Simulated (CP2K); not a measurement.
# PM3 run of CH6GeO (Ge(OMe)H3)

Aim: the vertical singlet–triplet gap of CH6GeO (Ge(OMe)H3) at PM3, from 2 runs. 

Program for the calculation: CP2K 2026.2.

4 further runs of the same task are left out: 2 that didn't finish, 2 set aside as unsound or not needed.

### 1 The system as given

The species is CH6GeO (9 atoms), meant as a singlet with charge 0. As SMILES, `[H][Ge]([H])([H])[O]C`. Geometry: a GFN2-xTB relaxation, a rough one for these elements and not checked as a minimum.

Bond lengths: Ge1–O2 1.749 Å, O2–C3 1.410 Å, C3–H4 1.094 Å, C3–H5 1.091 Å, C3–H6 1.093 Å, Ge1–H7 1.506 Å, Ge1–H8 1.486 Å, Ge1–H9 1.504 Å. Some angles: Ge1–O2–C3 125.9°, O2–Ge1–H7 110.2°, O2–Ge1–H8 99.9°, O2–Ge1–H9 110.2°, O2–C3–H4 111.7°, O2–C3–H5 107.1°, O2–C3–H6 111.6°, H7–Ge1–H8 113.5°, H7–Ge1–H9 109.3°, H8–Ge1–H9 113.5°.

### 2 Energy and forces at PM3

Contents of molecule.pdb:

```
HETATM    1 Ge   MOL A   1      -0.377   0.600  -1.216  1.00  0.00          GE
HETATM    2 O    MOL A   1      -0.289   0.472   0.526  1.00  0.00           O
HETATM    3 C    MOL A   1       0.350  -0.556   1.249  1.00  0.00           C
HETATM    4 H    MOL A   1      -0.079  -1.536   1.022  1.00  0.00           H
HETATM    5 H    MOL A   1       0.202  -0.343   2.309  1.00  0.00           H
HETATM    6 H    MOL A   1       1.422  -0.588   1.040  1.00  0.00           H
HETATM    7 H    MOL A   1       1.008   0.673  -1.802  1.00  0.00           H
HETATM    8 H    MOL A   1      -1.141   1.868  -1.340  1.00  0.00           H
HETATM    9 H    MOL A   1      -1.096  -0.591  -1.788  1.00  0.00           H
END
```

Contents of gas.inp:

```
&GLOBAL
  PROJECT gas
  RUN_TYPE ENERGY_FORCE
  PRINT_LEVEL MEDIUM
&END GLOBAL
&FORCE_EVAL
  METHOD QUICKSTEP
  &DFT
    &QS
      METHOD PM3
      EPS_DEFAULT 1.0E-10
      &SE
        &COULOMB
          CUTOFF [angstrom] 50
          RC_RANGE [angstrom] 0
        &END COULOMB
        &EXCHANGE
          CUTOFF [angstrom] 50
          RC_RANGE [angstrom] 0
        &END EXCHANGE
      &END SE
    &END QS
    &POISSON
      PERIODIC NONE
      POISSON_SOLVER ANALYTIC
    &END POISSON
    &SCF
      SCF_GUESS ATOMIC
      EPS_SCF 1.0E-07
      MAX_SCF 150
      ADDED_MOS 2
      &DIAGONALIZATION
        ALGORITHM STANDARD
      &END DIAGONALIZATION
      &MIXING
        METHOD DIRECT_P_MIXING
        ALPHA 0.4
      &END MIXING
    &END SCF
    &PRINT
      &MOMENTS
        PERIODIC F
        REFERENCE COM
        MAX_MOMENT 1
      &END MOMENTS
      &MO ON
        ENERGIES T
        OCCUPATION_NUMBERS T
        NDIGITS 6
        &EACH
          QS_SCF 0
        &END EACH
        ADD_LAST NUMERIC
      &END MO
      &HIRSHFELD OFF
      &END HIRSHFELD
    &END PRINT
  &END DFT
  # structure
  &SUBSYS
    &CELL
      ABC 12.6 13.4 14.1
      PERIODIC NONE
    &END CELL
    &TOPOLOGY
      COORD_FILE_NAME molecule.pdb
      COORD_FILE_FORMAT PDB
      CONN_FILE_FORMAT OFF
      &CENTER_COORDINATES
      &END CENTER_COORDINATES
    &END TOPOLOGY
  &END SUBSYS
  # extra output
  &PRINT
    &FORCES ON
    &END FORCES
  &END PRINT
&END FORCE_EVAL
```

Command:

```console
$ OMP_NUM_THREADS=1 cp2k.psmp -i gas.inp -o gas.out
```

Log:

```text
CP2K| version string:                                       CP2K version 2026.2
[...]
 GLOBAL| Method name                                                        CP2K
[...]
 GLOBAL| Run type                                                   ENERGY_FORCE
[...]
                             - Atoms:                                          9
[...]
                             - Spherical basis functions:                     18
[...]
 Number of electrons:                                                         20
[...]
     1 P_Mix/Diag. 0.40E+00    0.0     0.79786298       -17.1017181155 -1.71E+01
[...]
    18 DIIS/Diag.  0.42E-07    0.0     0.00000006       -21.7413073323 -4.97E-14
  *** SCF run converged in    18 steps ***
  Core-core repulsion energy [eV]:                            980.81277117819957
  Core Hamiltonian energy [eV]:                              -915.59199193651989
  Two-electron integral energy [eV]:                        -1313.66367720865742
  Electronic energy [eV]:                                   -1572.42383054084871
  Total energy [eV]:                                         -591.61105936264903
  Atomic reference energy [eV]:                               590.45808906846662
  Heat of formation [kcal/mol]:                               -26.58812872432390
[...]
 SE_DIPOLE| Moment [Debye]         -0.43306167       0.70686096       1.18301691
 SE_DIPOLE| Derivative [a.u.]       0.00000000       0.00000000       0.00000000
 ENERGY| Total FORCE_EVAL ( QS ) energy [hartree]            -21.741307332302618
 FORCES| Atomic forces [hartree/bohr]
 FORCES|   Atom     x               y               z               |f|
 FORCES|      1  7.83636290E-03 -1.24364868E-02 -2.40058806E-02   2.81488382E-02
 FORCES|      2  8.60246579E-03 -1.34256792E-02  7.27184346E-02   7.44461014E-02
 FORCES|      3 -9.62818443E-03  1.43903275E-02 -2.83342180E-02   3.32055924E-02
 FORCES|      4 -1.73923364E-03 -1.80772980E-03 -1.21773413E-03   2.78849370E-03
 FORCES|      5 -2.68193103E-03  4.32980448E-03  9.80257517E-04   5.18660444E-03
 FORCES|      6  2.94574276E-03  8.15028533E-04 -1.27351296E-03   3.31111872E-03
 FORCES|      7  1.14288874E-03  1.73668328E-03 -5.66396098E-03   6.03346646E-03
 FORCES|      8 -4.21528869E-03  6.95225213E-03 -7.47067263E-03   1.10414409E-02
 FORCES|      9 -2.26282240E-03 -5.54200176E-04 -5.73271284E-03   6.18801257E-03
 FORCES| Sum    -7.63278329E-16 -5.55111512E-17 -3.88578059E-16
 FORCES| Total atomic force                                       8.58293775E-16
[...]
```

Run time: 0.44 s. Hardware: 1 thread of Arm Neoverse N1, shared host; peak memory 0.13 GiB.

### 3 The triplet, same level

molecule.pdb is that of step 2.

Contents of qs.inp:

```
&GLOBAL
   PROJECT qs
   RUN_TYPE ENERGY_FORCE
   PRINT_LEVEL MEDIUM
&END GLOBAL

&FORCE_EVAL
   METHOD QS
   &DFT
      MULTIPLICITY 3
      SPIN_POLARIZED T
      &QS
         METHOD PM3
         EPS_DEFAULT 1.0E-10
         &SE
            &COULOMB
               CUTOFF [angstrom] 50
               RC_RANGE [angstrom] 0
            &END COULOMB
            &EXCHANGE
               CUTOFF [angstrom] 50
               RC_RANGE [angstrom] 0
            &END EXCHANGE
         &END SE
      &END QS
      &POISSON
         PERIODIC NONE
         POISSON_SOLVER ANALYTIC
      &END POISSON
      &SCF
         SCF_GUESS ATOMIC
         EPS_SCF 1.0E-07
         MAX_SCF 150
         &DIAGONALIZATION
            ALGORITHM STANDARD
         &END DIAGONALIZATION
         &MIXING
            METHOD DIRECT_P_MIXING
            ALPHA 0.4
         &END MIXING
      &END SCF
      &PRINT
         &MOMENTS
            PERIODIC F
            REFERENCE COM
            MAX_MOMENT 1
         &END MOMENTS
         &MO ON
            ENERGIES T
            OCCUPATION_NUMBERS T
            NDIGITS 6
            &EACH
               QS_SCF 0
            &END EACH
            ADD_LAST NUMERIC
         &END MO
         &HIRSHFELD OFF
         &END HIRSHFELD
      &END PRINT
   &END DFT
   &SUBSYS
      &CELL
         ABC 12.6 13.4 14.1
         PERIODIC NONE
      &END CELL
      &TOPOLOGY
         COORD_FILE_NAME molecule.pdb
         COORD_FILE_FORMAT PDB
         CONN_FILE_FORMAT OFF
         &CENTER_COORDINATES
         &END CENTER_COORDINATES
      &END TOPOLOGY
   &END SUBSYS
   &PRINT
      &FORCES ON
      &END FORCES
   &END PRINT
&END FORCE_EVAL
```

Command:

```console
$ OMP_NUM_THREADS=1 cp2k.psmp -i qs.inp -o qs.out
```

Log:

```text
CP2K| version string:                                       CP2K version 2026.2
[...]
 GLOBAL| Method name                                                        CP2K
[...]
 GLOBAL| Run type                                                   ENERGY_FORCE
[...]
                             - Atoms:                                          9
[...]
                             - Spherical basis functions:                     18
[...]
 Number of electrons:                                                         11
[...]
     1 P_Mix/Diag. 0.40E+00    0.0     0.43619863       -17.1017181155 -1.71E+01
[...]
    49 DIIS/Diag.  0.10E-06    0.0     0.00000010       -21.6397418647 -8.88E-14
  *** SCF run converged in    49 steps ***
  Core-core repulsion energy [eV]:                            980.81277117819957
  Core Hamiltonian energy [eV]:                              -897.15366090902614
  Two-electron integral energy [eV]:                        -1345.01286541097352
  Electronic energy [eV]:                                   -1569.66009361451279
  Total energy [eV]:                                         -588.84732243631333
  Atomic reference energy [eV]:                               590.45808906846662
  Heat of formation [kcal/mol]:                                37.14516390980140
[...]
 SE_DIPOLE| Moment [Debye]         -1.04462577       1.66771936      -2.05638320
 SE_DIPOLE| Derivative [a.u.]       0.00000000       0.00000000       0.00000000
 ENERGY| Total FORCE_EVAL ( QS ) energy [hartree]            -21.639741864669638
 FORCES| Atomic forces [hartree/bohr]
 FORCES|   Atom     x               y               z               |f|
 FORCES|      1 -3.63491696E-03  5.71627999E-03 -9.13262943E-02   9.15771833E-02
 FORCES|      2  2.69608568E-02 -4.24145564E-02  1.06668910E-01   1.17915812E-01
 FORCES|      3 -2.03464598E-02  3.09667792E-02 -9.96262797E-03   3.83689170E-02
 FORCES|      4 -2.71801150E-03 -3.07439561E-04 -4.92449365E-03   5.63318234E-03
 FORCES|      5  2.49004450E-04 -2.68848059E-04  3.76427275E-03   3.78206714E-03
 FORCES|      6  2.13392826E-03  2.53708675E-03 -4.92299416E-03   5.93517737E-03
 FORCES|      7 -1.02389479E-03 -3.73990440E-04  1.58757240E-03   1.92577660E-03
 FORCES|      8 -2.24813538E-03  3.71155237E-03 -2.36024730E-03   4.93968633E-03
 FORCES|      9  6.27628880E-04  4.33136174E-04  1.47590249E-03   1.66126853E-03
 FORCES| Sum    -2.35922393E-16  6.45317133E-16  1.24900090E-16
 FORCES| Total atomic force                                       6.98350636E-16
[...]
```

It took 0.58 s on 1 thread of Arm Neoverse N1, shared host; peak memory 0.13 GiB.

### 4 Outcome

At PM3:

```
                                          quantity           value
                             singlet: total energy    -21.74131 Eh
                            singlet: dipole moment          1.44 D
                              singlet: HOMO energy       -10.25 eV
                              singlet: LUMO energy         0.20 eV
                            singlet: HOMO–LUMO gap        10.45 eV
singlet: heat of formation at this unrelaxed shape  -26.6 kcal/mol
                 singlet: largest force on an atom      3.828 eV/Å
                             triplet: total energy    -21.63974 Eh
                            triplet: dipole moment          2.85 D
       triplet: HOMO energy (highest over α and β)        -7.37 eV
triplet: heat of formation at this unrelaxed shape   37.1 kcal/mol
                 triplet: largest force on an atom      6.063 eV/Å
  vertical energy of the triplet above the singlet        2.764 eV
```

In words: At this shape the triplet lies 2.76 eV (64 kcal/mol) above the singlet. The largest force (singlet) is 3.83 eV/Å: the shape isn't a stationary point for this species at this level.
